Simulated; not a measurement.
Runs of the program on PtSe. It takes space group Fm-3m (No. 225, cubic). The conventional cell has a = 5.597 Å, b = 5.597 Å, c = 5.597 Å, α = 90.00°, β = 90.00°, γ = 90.00°. Pt (site symmetry m-3m) is surrounded by 6 Se at 2.80 Å. Se (site symmetry m-3m) has 6 Pt at 2.80 Å as nearest neighbours. The cell comes from a database or a generator and needn't be the stable form of this composition.

```tsv
level	U	hubbard projectors	double counting	gap on the mesh (eV)	pressure (GPa)	relaxed volume (Å³/atom)
PBE+U	Pt d U = 8 eV	ortho-atomic (the default)	fll (the default)	none	0.0	18.73
PBE+U	Pt d U = 6 eV	ortho-atomic (the default)	fll (the default)	none	0.0	(a)
PBE+U	Pt d U = 4 eV	ortho-atomic (the default)	fll (the default)	none	0.0	18.55
PBE	-	-	-	none	0.0	18.47
PBE+U	Pt d U = 5 eV	ortho-atomic (the default)	fll (the default)	none	0.0	(b)
```

Alike in all rows: task relaxation of cell and atoms; potentials or basis built-in PAW; no spin polarisation; cell relaxed; k mesh 8 × 8 × 8; cutoff (eV) 420; smearing fermi-dirac 0.05 eV.

Q: Estimate the missing entries.

A: (a) 18.62; (b) 18.58.

Caveats: the plane-wave basis is chosen anew once the cell has moved, so the energies of steps on either side of that aren't comparable; U without spin polarisation on a metal has little footing (some runs); the volume moved by over 15 % (some runs).

A k mesh can miss the band edges, and the runs leave out spin-orbit coupling on Pt, Se.

A gap of «none» marks a metal or a gap under the smearing width.

Wall times with 2 atoms in the input: PBE+U cell relaxation (4 runs), 4.6 to 4.8 s each; PBE cell relaxation, 5.4 s. They ran on 2 threads of Intel Xeon Platinum 8488C (Sapphire Rapids). Launch command: `dft run input.yaml --threads 2 --pin off --max-ram 5632MiB --backend cpu --events-out ev --progress --plain --runs-dir out`. This isn't a like-for-like benchmark. The hosts were shared, and the program was a development build.
